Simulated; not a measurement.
# Li2GeBr6: a trial structure relaxed, part 3 of 3

Where does this trial cell of Li2GeBr6 go when cell and atoms are let free?

DFT PBE, scalar-relativistic, plane waves, PAW. The steps go on from the part before.

### 4 Final relaxation

The end of the coarse run is made exact in the group found at a tolerance of 0.06 Å and reduced to its primitive cell.

Contents of input.yaml:

```yaml
crystal:
  lattice:
    - [0.0, 5.1491675347, 5.1491675347]
    - [5.1491675347, 0.0, 5.1491675347]
    - [5.1491675347, 5.1491675347, 0.0]
  atoms:
    - { symbol: Li, position: [0.25, 0.25, 0.25] }
    - { symbol: Li, position: [0.75, 0.75, 0.75] }
    - { symbol: Ge, position: [0.0, 0.0, 0.0] }
    - { symbol: Br, position: [0.7574264251, 0.2425735749, 0.2425735749] }
    - { symbol: Br, position: [0.2425735749, 0.7574264251, 0.2425735749] }
    - { symbol: Br, position: [0.2425735749, 0.7574264251, 0.7574264251] }
    - { symbol: Br, position: [0.7574264251, 0.2425735749, 0.7574264251] }
    - { symbol: Br, position: [0.2425735749, 0.2425735749, 0.7574264251] }
    - { symbol: Br, position: [0.7574264251, 0.7574264251, 0.2425735749] }
basis:
  ecutwfc: 420
kpoints:
  mp_grid: { grid: [6, 6, 6] }
hamiltonian:
  xc: pbe
scf:
  occupations: { method: gaussian, width: 0.02 }
output:
  forces: true
  stress: true
  eigenvalues: true
  write_density: true
  write_potential: true
  elf: true
  volumetric_format: npy
relax:
  adjacent_minimum: "off"
  f_tol: 0.01
  max_steps: 80
  cell: { stress_tol: 0.05 }
```

The run is started by

```
dft run input.yaml --threads 1 --pin off --max-ram 2048MiB --backend cpu --events-out ev --progress --plain --runs-dir out
```

What it wrote:

```text
Warning: RAYON_NUM_THREADS=1 ignored (pool sized by the plan → 1); use --threads N
Engine: dft, aarch64-unknown-linux-gnu
Pseudopotentials: kind: paw
Pseudopotential: Li, paw, valence charge 3, recommended cutoff 420 eV (normal), Li.paw
Pseudopotential: Ge, paw, valence charge 14, recommended cutoff 420 eV (normal), Ge.paw
Pseudopotential: Br, paw, valence charge 7, recommended cutoff 420 eV (normal), Br.paw
Functional definition: PBE
  parameter kappa = 0.804
  parameter beta = 0.06672455060314922
  exchange = pbe_x(kappa = kappa, mu = beta*pi^2/3)
  correlation = pbe_c(beta = beta)
Crystal: 9 atoms, lattice volume = 273.049 Å³
Basis set: ecut = 420 eV, 5329 PW (Γ), exchange–correlation on 100×100×100 points (8 copies of the dense FFT grid, shifted against one another)
Bands: 40, of which v1, the nominal top of the filled ones, is band 31 counted from 1 (30 counted from 0)
Symmetry: 48 space group operations
Space group: Fm-3m (ITA 225), of the structure as read, at distance tolerance 6.5e-5 Å
k-points: 16 of 216
Non-local potential: Li, projectors of the file, l = 0: 3, l = 1: 2, l = 2: 1
Non-local potential: Ge, projectors of the file, l = 0: 2, l = 1: 2, l = 2: 3, l = 3: 1
Non-local potential: Br, projectors of the file, l = 0: 2, l = 1: 2, l = 2: 2
PAW form: soft (Blöchl's): semilocal exchange-correlation on the pseudo side does not see the compensation charge
PAW one-centre angular grid: Li, 110 points (default); XC on 64 Gauss nodes
PAW one-centre angular grid: Ge, 590 points (default); XC on 64 Gauss nodes
PAW one-centre angular grid: Br, 110 points (default); XC on 64 Gauss nodes
Initial density: superposition of atomic densities (neutral atoms: chi_scale 0, normalization atom), corrected by the library's trained network
Initial wavefunctions: pseudopotential atomic-orbital guess
Functional: x = pbe(κ = 0.804, μ = 0.2195149727645171), c = pbe(β = 0.06672455060314922)
SCF iter   1: F=—  HF=-21409.944334 eV  |F-HF|=—  |Δ(HF+E_count)|=         —  Δρ=8.10e-4  dr2=3.83e-3  ethr=1.77e-3  ⟨swp⟩=7.6  Hψ=3140  notcnv=0  defer=2
preconditioner: auto → Resta (q_TF=auto, 2.131 Å⁻¹)  ε∞=3.4  [insulator: Δε(μ)=0.442 eV  Ē_g=10.028 eV  σ=0.020 eV  W_gap=1.00  n_scr=58 (ndim 8)  ℏωp=15.6 eV  f_vac=0.077  D(μ)=0.00/eV (n_scr^D=0)  ε∞_Penn≈3.4]
SCF iter   2: F=—  HF=-21409.946657 eV  |F-HF|=—  |Δ(HF+E_count)|=   2.32e-3  Δρ=4.47e-4  dr2=1.23e-3  ethr=6.18e-6  ⟨swp⟩=3.2  Hψ=1613  notcnv=0  defer=59
SCF iter   3: F=—  HF=-21409.946582 eV  |F-HF|=—  |Δ(HF+E_count)|=   7.49e-5  Δρ=2.21e-4  dr2=3.05e-4  ethr=1.98e-6  ⟨swp⟩=2.0  Hψ=878  notcnv=0  defer=59
SCF iter   4: F=—  HF=-21409.946582 eV  |F-HF|=—  |Δ(HF+E_count)|=   3.71e-7  Δρ=6.42e-5  dr2=2.70e-5  ethr=4.92e-7  ⟨swp⟩=2.0  Hψ=890  notcnv=0  defer=59
SCF iter   5: F=—  HF=-21409.946485 eV  |F-HF|=—  |Δ(HF+E_count)|=   9.67e-5  Δρ=2.22e-5  dr2=3.24e-6  ethr=4.35e-8  ⟨swp⟩=2.0  Hψ=911  notcnv=0  defer=59
SCF iter   6: F=—  HF=-21409.946486 eV  |F-HF|=—  |Δ(HF+E_count)|=   6.29e-7  Δρ=1.25e-5  dr2=3.73e-7  ethr=5.22e-9  ⟨swp⟩=2.0  Hψ=1010  notcnv=0  defer=59
SCF iter   7: F=-21409.946486 eV  HF=-21409.946486 eV  |F-HF|=3.32e-8  |Δ(HF+E_count)|=   6.43e-8  Δρ=2.28e-6  dr2=1.28e-8  ethr=1.61e-10  ⟨swp⟩=16.6  Hψ=5502  notcnv=0
SCF 1 converged in 7 iterations: F = -21409.946486 eV  dr2 = 1.28e-8
  Residual-converged pass: ⟨swp⟩=1.0  Hψ=704  notcnv=0  max |occ|·‖R‖ = 6.8e-9 eV (tolerance 1.0e-8 eV)  dr2=1.28e-8  dr2_onsite=5.52e-10  max |Δocc| = 4.4e-60
relax step   1: F+E_penalty+E_count = -21409.94648598 eV  Δ(F+E_penalty+E_count) = +0.000e0 eV  max|allowed force component| = 2.211e-2 eV/Å  Δτ_max = 0.0000 Å  P = -0.050 GPa  Ω = 273.049 Å³  (7 SCF iters, dr2 threshold 1.00e-7 eV, accepted)
Crystal: 9 atoms, lattice volume = 270.726 Å³
Basis set: ecut = 420 eV, 5209 PW (Γ), exchange–correlation on 100×100×100 points (8 copies of the dense FFT grid, shifted against one another)
Initial density: handed on by an earlier stage of this run
Initial wavefunctions: those handed on with the density
iter 1 solved again at ethr=9.98e-7 eV; its pass at ethr=3.10e-3 eV (dr2=6.19e-4 eV) is discarded
SCF iter   1: F=—  HF=-21409.947326 eV  |F-HF|=—  |Δ(HF+E_count)|=         —  Δρ=4.79e-4  dr2=6.19e-4  ethr=9.98e-7  ⟨swp⟩=3.2  Hψ=3164  notcnv=0
preconditioner: auto → Resta (q_TF=auto, 2.134 Å⁻¹)  ε∞=3.4  [insulator: Δε(μ)=0.369 eV  Ē_g=10.043 eV  σ=0.020 eV  W_gap=1.00  n_scr=58 (ndim 8)  ℏωp=15.6 eV  f_vac=0.068  D(μ)=0.00/eV (n_scr^D=0)  ε∞_Penn≈3.4]
SCF iter   2: F=—  HF=-21409.947185 eV  |F-HF|=—  |Δ(HF+E_count)|=   1.41e-4  Δρ=2.53e-4  dr2=1.32e-4  ethr=9.98e-7  ⟨swp⟩=2.3  Hψ=958  notcnv=0
SCF iter   3: F=—  HF=-21409.947149 eV  |F-HF|=—  |Δ(HF+E_count)|=   3.58e-5  Δρ=6.84e-5  dr2=2.19e-5  ethr=2.13e-7  ⟨swp⟩=2.0  Hψ=720  notcnv=0
SCF iter   4: F=—  HF=-21409.947048 eV  |F-HF|=—  |Δ(HF+E_count)|=   1.01e-4  Δρ=2.17e-5  dr2=2.55e-6  ethr=3.54e-8  ⟨swp⟩=2.2  Hψ=1005  notcnv=0
SCF iter   5: F=—  HF=-21409.947049 eV  |F-HF|=—  |Δ(HF+E_count)|=   6.61e-7  Δρ=8.26e-6  dr2=2.87e-7  ethr=4.11e-9  ⟨swp⟩=2.0  Hψ=991  notcnv=0
SCF iter   6: F=-21409.947049 eV  HF=-21409.947049 eV  |F-HF|=2.35e-8  |Δ(HF+E_count)|=   3.38e-7  Δρ=1.61e-6  dr2=1.11e-8  ethr=4.93e-11  ⟨swp⟩=8.6  Hψ=4745  notcnv=0
SCF 2 converged in 6 iterations: F = -21409.947049 eV  dr2 = 1.11e-8
relax step   2: F+E_penalty+E_count = -21409.94704929 eV  Δ(F+E_penalty+E_count) = -5.633e-4 eV  max|allowed force component| = 2.873e-2 eV/Å  Δτ_max = 0.0101 Å  P = -0.031 GPa  Ω = 270.726 Å³  energy of the carried Pulay correction = +1.619e-4 eV  (6 SCF iters, dr2 threshold 3.06e-8 eV, accepted)
Crystal: 9 atoms, lattice volume = 271.457 Å³
iter 1 solved again at ethr=1.08e-7 eV; its pass at ethr=3.10e-3 eV (dr2=6.71e-5 eV) is discarded
SCF iter   1: F=—  HF=-21409.947398 eV  |F-HF|=—  |Δ(HF+E_count)|=         —  Δρ=1.77e-4  dr2=6.74e-5  ethr=1.08e-7  ⟨swp⟩=3.0  Hψ=2874  notcnv=0
preconditioner: auto → Resta (q_TF=auto, 2.133 Å⁻¹)  ε∞=3.4  [insulator: Δε(μ)=0.394 eV  Ē_g=10.048 eV  σ=0.020 eV  W_gap=1.00  n_scr=58 (ndim 8)  ℏωp=15.6 eV  f_vac=0.069  D(μ)=0.00/eV (n_scr^D=0)  ε∞_Penn≈3.4]
SCF iter   2: F=—  HF=-21409.947379 eV  |F-HF|=—  |Δ(HF+E_count)|=   1.91e-5  Δρ=9.39e-5  dr2=1.64e-5  ethr=1.08e-7  ⟨swp⟩=2.0  Hψ=1009  notcnv=0
SCF iter   3: F=—  HF=-21409.947275 eV  |F-HF|=—  |Δ(HF+E_count)|=   1.03e-4  Δρ=2.15e-5  dr2=2.47e-6  ethr=2.65e-8  ⟨swp⟩=2.0  Hψ=720  notcnv=0
SCF iter   4: F=—  HF=-21409.947275 eV  |F-HF|=—  |Δ(HF+E_count)|=   7.14e-7  Δρ=7.24e-6  dr2=2.77e-7  ethr=3.98e-9  ⟨swp⟩=2.0  Hψ=1007  notcnv=0
SCF iter   5: F=-21409.947275 eV  HF=-21409.947275 eV  |F-HF|=2.99e-8  |Δ(HF+E_count)|=   8.61e-8  Δρ=2.66e-6  dr2=2.87e-8  ethr=8.32e-11  ⟨swp⟩=10.9  Hψ=4870  notcnv=0
SCF 3 converged in 5 iterations: F = -21409.947275 eV  dr2 = 2.87e-8
relax step   3: F+E_penalty+E_count = -21409.94727469 eV  Δ(F+E_penalty+E_count) = -2.254e-4 eV  max|allowed force component| = 4.966e-3 eV/Å  Δτ_max = 0.0039 Å  P = -0.022 GPa  Ω = 271.457 Å³  energy of the carried Pulay correction = +1.108e-4 eV  (5 SCF iters, dr2 threshold 5.16e-8 eV, accepted)
Initial wavefunctions: pseudopotential atomic-orbital guess (no wavefunctions were taken with the density)
iter 1 solved again at ethr=7.34e-7 eV; its pass at ethr=3.10e-3 eV (dr2=4.55e-4 eV) is discarded
SCF iter   1: F=—  HF=-21409.947282 eV  |F-HF|=—  |Δ(HF+E_count)|=         —  Δρ=4.59e-6  dr2=4.62e-8  ethr=7.34e-7  ⟨swp⟩=3.6  Hψ=4927  notcnv=0
eigensolver tolerance schedule: the retry pair's looser diagonalisation over-reported the residual by 9844.75 of it (diagonalisation noise at an unbounded share of the residual, at the tolerance the schedule requests for it); recorded, not acted on — ethr = c·dr2/N_el stays at c = 1.0e-1
preconditioner: auto → Resta (q_TF=auto, 2.133 Å⁻¹)  ε∞=3.4  [insulator: Δε(μ)=0.394 eV  Ē_g=10.046 eV  σ=0.020 eV  W_gap=1.00  n_scr=58 (ndim 8)  ℏωp=15.6 eV  f_vac=0.069  D(μ)=0.00/eV (n_scr^D=0)  ε∞_Penn≈3.4]
SCF iter   2: F=—  HF=-21409.947176 eV  |F-HF|=—  |Δ(HF+E_count)|=   1.06e-4  Δρ=2.29e-6  dr2=1.60e-8  ethr=7.46e-11  ⟨swp⟩=3.6  Hψ=1700  notcnv=0
SCF iter   3: F=—  HF=-21409.947176 eV  |F-HF|=—  |Δ(HF+E_count)|=   6.28e-9  Δρ=1.32e-6  dr2=8.07e-9  ethr=2.58e-11  ⟨swp⟩=2.0  Hψ=923  notcnv=0
SCF iter   4: F=—  HF=-21409.947176 eV  |F-HF|=—  |Δ(HF+E_count)|=   1.11e-8  Δρ=7.12e-7  dr2=1.99e-9  ethr=1.30e-11  ⟨swp⟩=2.0  Hψ=1022  notcnv=0
SCF iter   5: F=—  HF=-21409.947176 eV  |F-HF|=—  |Δ(HF+E_count)|=   2.09e-9  Δρ=4.69e-7  dr2=3.89e-10  ethr=3.20e-12  ⟨swp⟩=2.1  Hψ=868  notcnv=0
SCF iter   6: F=-21409.947176 eV  HF=-21409.947176 eV  |F-HF|=7.28e-11  |Δ(HF+E_count)|=  6.91e-11  Δρ=1.63e-7  dr2=4.19e-11  ethr=1.00e-12  ⟨swp⟩=6.2  Hψ=3557  notcnv=0
SCF 4 converged in 6 iterations: F = -21409.947176 eV  dr2 = 4.19e-11
relax step   4: F+E_penalty+E_count = -21409.94717610 eV  Δ(F+E_penalty+E_count) = +9.859e-5 eV  max|allowed force component| = 4.946e-3 eV/Å  Δτ_max = 0.0000 Å  P = -0.022 GPa  Ω = 271.457 Å³  stress off target by 2.16e-2 GPa  SCF on the basis re-selected at this cell (its energy is not comparable with the rows above)  (6 SCF iters)
basis re-selected at this cell: Δ(F+E_penalty+E_count) = +9.859e-5 eV, ΔP = +0.000 GPa vs the last step (what re-selecting the basis moved, of the pressure what is left beyond the Pulay correction that the steps carried, after the strain that the cell walked since its last selection, with what the two solves' SCF thresholds leave and, on support functions, any second-order correction that the steps lacked; it is no measure of the basis error at this ecutwfc). This SCF's stress stands 2.16e-2 GPa from its target on what of the cell is left free (relax.cell.stress_tol is 5.00e-2 GPa) and its largest allowed force component is 4.95e-3 eV/Å (relax.f_tol is 1.00e-2 eV/Å): within both
SCF converged after 6 iterations
Free energy (F): -21409.947176 eV
Harris-Foulkes:  -21409.947176 eV  (|F-HF|=7.28e-11)
Internal energy: -21409.947176 eV  (E = F + TS)
E sigma→0 (E₀):  -21409.947176 eV
Fermi energy:    2.111905 eV
--- Per-component energies (eV) ---
  E_band       = -556.196325
  E_kinetic    = 949.333784
  E_local      = -5355.949160  (includes V_loc(G=0)·N_el)
  E_nonlocal   = 775.878112
  E_hartree    = 2097.892614
  E_xc         = -1679.640408
  E_vxc        = -708.180002  (∫ρ·V_xc dr)
  E_paw        = -15545.033935  (= ΣΔE_a)
  E_vpaw       = -413.064731  (= ΣTr[D̂ρ^β])
  E_aug_tail   = 0.000369  (compensation charges beyond the density's cutoff)
  E_ewald      = -2652.428553
  E_smearing   = -0.000000  (= −TS)
  E_closure    = 0.000000  (closes the sum)
  Σ components = -21409.947176   (vs F -21409.947176, Δ=0.00e0)
--- Forces (eV/Å), atoms counted from 1 ---
  atom   1  Li    -0.00000000     0.00000000     0.00000000
  atom   2  Li    -0.00000000    -0.00000000    -0.00000000
  atom   3  Ge     0.00000000    -0.00000000    -0.00000000
  atom   4  Br    -0.00494555    -0.00000000     0.00000000
  atom   5  Br    -0.00000000    -0.00494555    -0.00000000
  atom   6  Br     0.00494555     0.00000000     0.00000000
  atom   7  Br     0.00000000     0.00494555     0.00000000
  atom   8  Br     0.00000000    -0.00000000    -0.00494555
  atom   9  Br    -0.00000000     0.00000000     0.00494555
  max |Σ_I F_I| component: 7.81e-18 eV/Å
--- Stress (GPa, compression-positive) ---
       -0.021595       0.000000      -0.000000
       -0.000000      -0.021595      -0.000000
       -0.000000       0.000000      -0.021595
  P = ⅓ Tr σ = -0.0216 GPa (-0.216 kbar)
--- Band table (eV; the first three rows and the last of 16) ---
  k-point 0: bands = ["-45.2814", "-45.2814", "-22.8412", "-22.8412", "-22.8054", "-22.8054", "-22.8054", "-12.7090", "-11.7260", "-11.7260", "-11.7260", "-11.3186", "-11.3186", "-6.0182", "-2.0277", "-2.0277", "-2.0277", "-0.8784", "-0.8784", "-0.8784", "0.9775", "0.9775", "0.9775", "1.0587", "1.0587", "1.1903", "1.1903", "1.1903", "1.9145", "1.9145", "1.9145", "2.3082", "5.0349", "5.5962", "6.9369", "6.9369", "6.9369", "9.0555", "9.0555", "9.1189"]
  k-point 1: bands = ["-45.2814", "-45.2814", "-22.8412", "-22.8412", "-22.8054", "-22.8054", "-22.8054", "-12.6806", "-11.7709", "-11.7103", "-11.7103", "-11.3385", "-11.3385", "-5.9527", "-2.0965", "-1.9250", "-1.9250", "-0.8317", "-0.7966", "-0.7966", "0.8291", "0.8291", "0.8368", "0.9002", "0.9002", "1.0279", "1.2307", "1.2307", "1.8041", "1.8041", "1.8453", "2.6372", "5.2903", "5.7638", "6.7844", "7.2112", "7.2112", "8.6974", "8.9656", "8.9656"]
  k-point 2: bands = ["-45.2814", "-45.2814", "-22.8412", "-22.8412", "-22.8054", "-22.8054", "-22.8054", "-12.6144", "-11.8692", "-11.6728", "-11.6728", "-11.3845", "-11.3845", "-5.8161", "-2.2386", "-1.6758", "-1.6758", "-0.6958", "-0.5852", "-0.5852", "0.2963", "0.4251", "0.4251", "0.6091", "0.6091", "1.1652", "1.2926", "1.2926", "1.6283", "1.6283", "1.6709", "3.1455", "5.8929", "6.1775", "6.5050", "7.7589", "7.7589", "7.8379", "8.1975", "8.8628"]
  k-point 15: bands = ["-45.2814", "-45.2814", "-22.8412", "-22.8412", "-22.8054", "-22.8054", "-22.8054", "-12.5331", "-11.7924", "-11.7507", "-11.7437", "-11.4859", "-11.3500", "-5.6470", "-1.8425", "-1.7398", "-1.6311", "-0.8050", "-0.4155", "-0.1017", "0.1473", "0.2572", "0.3412", "0.3459", "0.7037", "0.8045", "0.9806", "1.0024", "1.1047", "1.2332", "1.7069", "3.7546", "6.8699", "7.0126", "7.1791", "7.4070", "7.7152", "7.9258", "7.9371", "8.0940"]
--- Relaxed structure (3 steps of the walk, 3 accepted, 1 SCFs on fresh bases) ---
  F+E_penalty+E_count = -21409.94717610 eV   max|allowed force component| = 4.946e-3 eV/Å   (the final SCF, on the basis selected at the relaxed cell)
  cell:  # Å, volume = 271.4571 Å³
    - [7.643058049343385e-35, 5.139139344339839, 5.139139344339839]
    - [5.139139344339839, 3.057223219737354e-34, 5.139139344339839]
    - [5.139139344339839, 5.139139344339839, -7.643058049343384e-35]
  atoms:
    - { symbol: Li, position: [0.24999999999999997, 0.24999999999999997, 0.24999999999999997] }
    - { symbol: Li, position: [0.7499999999999999, 0.7499999999999999, 0.7499999999999999] }
    - { symbol: Ge, position: [-8.422349167543038e-20, -9.358165741714463e-21, 4.679082870857245e-20] }
    - { symbol: Br, position: [0.756830096510559, 0.24316990348944095, 0.24316990348944095] }
    - { symbol: Br, position: [0.24316990348944095, 0.756830096510559, 0.24316990348944095] }
    - { symbol: Br, position: [0.2431699034894409, 0.756830096510559, 0.756830096510559] }
    - { symbol: Br, position: [0.756830096510559, 0.2431699034894409, 0.756830096510559] }
    - { symbol: Br, position: [0.24316990348944095, 0.24316990348944095, 0.756830096510559] }
    - { symbol: Br, position: [0.756830096510559, 0.756830096510559, 0.2431699034894409] }
```

Run time: 94 s. Hardware: 1 thread of Arm Neoverse N1, shared host; peak memory 0.59 GiB.

Relaxation path:

```
step  E - E(step 1) (eV/cell)  largest force component (eV/Å)  pressure (GPa)  volume (Å³)
   1                   0.0000                          0.0221           -0.05       273.05
   2                  -0.0006                          0.0287           -0.03       270.73
   3                  -0.0008                          0.0050           -0.02       271.46
   4                  -0.0007                          0.0049           -0.02       271.46
```

Step 1 is the start. Step 4 repeats the geometry before it on a plane-wave basis chosen anew for that cell, so its energy need not be comparable with the rows above.

Lengths and angles in the start's conventional setting:

|  | before | after | change |
| --- | --- | --- | --- |
| a (Å) | 10.298 | 10.278 | -0.2 % |
| b (Å) | 10.298 | 10.278 | -0.2 % |
| c (Å) | 10.298 | 10.278 | -0.2 % |
| volume (Å³/atom) | 30.34 | 30.16 | -0.6 % |
| shortest distance (Å) | 2.498 | 2.499 | +0.1 % |
| space group (0.01 Å) | Fm-3m | Fm-3m | same |

Forces and stress were held to the start's 48 operations: a distortion of lower symmetry was not tested.

Axes a, b and c in the maps are those of this run's conventional cell (a, b, c = 10.278, 10.278, 10.278 Å).

Density in a lattice plane of the grid's cell (edges 10.28 and 10.28 Å, at 0.000 of the third edge), which holds Ge and Br.

Ten even steps from '0' (0.01 e/Å³) to '9' (56.91 e/Å³):
```
000000000000000000000000
000000000000000000000000
000000000000000000000000
000000000000000000000000
000000000000000000000000
000000000000000000000000
000000000000000000000000
000000000000000000000000
000000000000000000000000
000000000001910000000000
000000000000000000000000
000000000000000000000000
000000000000000000000000
000000000000000000000000
000000000000000000000000
000000000000000000000000
000000000000000000000000
000000000000000000000000
000000000000000000000000
910000000000000000000001
```
Columns run along the first of these edges and rows up along the second, over one cell in 24 and 20 even steps from the bottom left corner. Atoms in the plane (fractional): Ge at (0.00, 0.00), Ge at (0.50, 0.50), Br at (0.24, 0.00), Br at (0.74, 0.50), Br at (0.26, 0.50), Br at (0.76, 0.00), Br at (0.00, 0.24), Br at (0.50, 0.74), Br at (0.00, 0.76), Br at (0.50, 0.26).

ELF in the same plane.

Values, 12 rows by 12 columns:
```
0.36 0.26 0.68 0.90 0.69 0.03 0.11 0.03 0.69 0.90 0.68 0.26
0.80 0.68 0.05 0.33 0.05 0.69 0.81 0.69 0.04 0.33 0.05 0.68
0.01 0.90 0.33 0.01 0.33 0.90 0.01 0.90 0.33 0.01 0.33 0.90
0.81 0.69 0.05 0.33 0.05 0.68 0.80 0.68 0.05 0.33 0.04 0.69
0.11 0.03 0.69 0.90 0.68 0.26 0.36 0.26 0.68 0.90 0.69 0.03
0.00 0.11 0.81 0.01 0.80 0.36 0.32 0.36 0.80 0.01 0.81 0.11
0.11 0.03 0.69 0.90 0.68 0.26 0.36 0.26 0.68 0.90 0.69 0.03
0.81 0.69 0.04 0.33 0.05 0.68 0.80 0.68 0.05 0.33 0.05 0.69
0.01 0.90 0.33 0.01 0.33 0.90 0.01 0.90 0.33 0.01 0.33 0.90
0.80 0.68 0.05 0.33 0.04 0.69 0.81 0.69 0.05 0.33 0.05 0.68
0.36 0.26 0.68 0.90 0.69 0.03 0.11 0.03 0.69 0.90 0.68 0.26
0.32 0.36 0.80 0.01 0.81 0.11 0.00 0.11 0.81 0.01 0.80 0.36
```
Columns run along the first of these edges and rows up along the second, over one cell in 12 and 12 even steps from the bottom left corner. Atoms in the plane (fractional): Ge at (0.00, 0.00), Ge at (0.50, 0.50), Br at (0.24, 0.00), Br at (0.74, 0.50), Br at (0.26, 0.50), Br at (0.76, 0.00), Br at (0.00, 0.24), Br at (0.50, 0.74), Br at (0.00, 0.76), Br at (0.50, 0.26).

Both are smooth fields of the valence electrons: close to the nuclei they are not physical.

The highest ELF values outside the cores: 0.92 beside Br, off the lines to its neighbours, 0.8 Å from Br; 0.84 in the shell around Br, 0.9 Å from Br.

### 5 A further run, with the input changed

input.yaml, as its differences from that of step 4:

```diff
@@ -22,11 +22,8 @@
 scf:
-  occupations: { method: gaussian, width: 0.02 }
+  occupations: { method: fixed }
+  max_iter: 80
 output:
   forces: true
+  eigenvalues: true
   stress: true
-  eigenvalues: true
-  write_density: true
-  write_potential: true
-  elf: true
-  volumetric_format: npy
 relax:
```

The run is started by

```
dft run input.yaml --threads 1 --pin off --max-ram 2048MiB --backend cpu --events-out ev --progress --plain --runs-dir out
```

What it wrote, shortened:

```text
Warning: RAYON_NUM_THREADS=1 ignored (pool sized by the plan → 1); use --threads N
[...]
[... 5 set-up lines as earlier in the session ...]
[...]
Crystal: 9 atoms, lattice volume = 273.049 Å³
[...]
    - { symbol: Br, position: [0.7568300969320463, 0.24316990306795366, 0.24316990306795372] }
    - { symbol: Br, position: [0.24316990306795366, 0.7568300969320463, 0.24316990306795372] }
    - { symbol: Br, position: [0.2431699030679536, 0.7568300969320464, 0.7568300969320463] }
    - { symbol: Br, position: [0.7568300969320464, 0.2431699030679536, 0.7568300969320463] }
    - { symbol: Br, position: [0.24316990306795366, 0.24316990306795366, 0.7568300969320463] }
    - { symbol: Br, position: [0.7568300969320464, 0.7568300969320464, 0.2431699030679536] }
```

Wall time 90 s (1 thread of Arm Neoverse N1, shared host); peak memory 0.56 GiB.

### 6 Can this result be trusted?

The program finished normally. That alone doesn't make the input a sound one.

Fixed occupations are right only where a gap separates filled from empty bands at every k-point. This system has one (0.39 eV on the mesh), so they are sound here.

The occupations need no remedy; a run with other occupations serves as a check.

| run | ending | energy change | pressure (GPa) | gap (eV) | force (eV/Å) | cycles | time |
| --- | --- | --- | --- | --- | --- | --- | --- |
| step 4 | converged | 0 | 0.0 | 0.39 | 0.00 | - | 94 s |
| altered | converged | 0.0 meV/atom (σ→0) | 0.0 | 0.39 | 0.00 | 25 | 90 s |

The changed input (smearing) leaves the energy the same to the digits printed.

### 7 Results

This closing draws on all 3 parts. Changes of volume or cell count from the first structure of part 1.

| quantity | value |
| --- | --- |
| symmetry at the end (tolerance 0.02 Å) | space group Fm-3m (No. 225) |
| conventional cell | a = 10.278 Å, b = 10.278 Å, c = 10.278 Å, α = 90.00°, β = 90.00°, γ = 90.00° |
| volume | 30.16 Å³/atom |
| energy over the elements | -0.72 eV/atom |
| gap on the mesh | 0.39 eV |

In words: The space group Fm-3m (No. 225) is kept, and the volume per atom grows by 19.5 % from the first guess. It lies below the elements, which doesn't yet make it stable: competing phases were not computed in this session. No finished test with a distortion of lower symmetry is shown, so the end may be a saddle point.
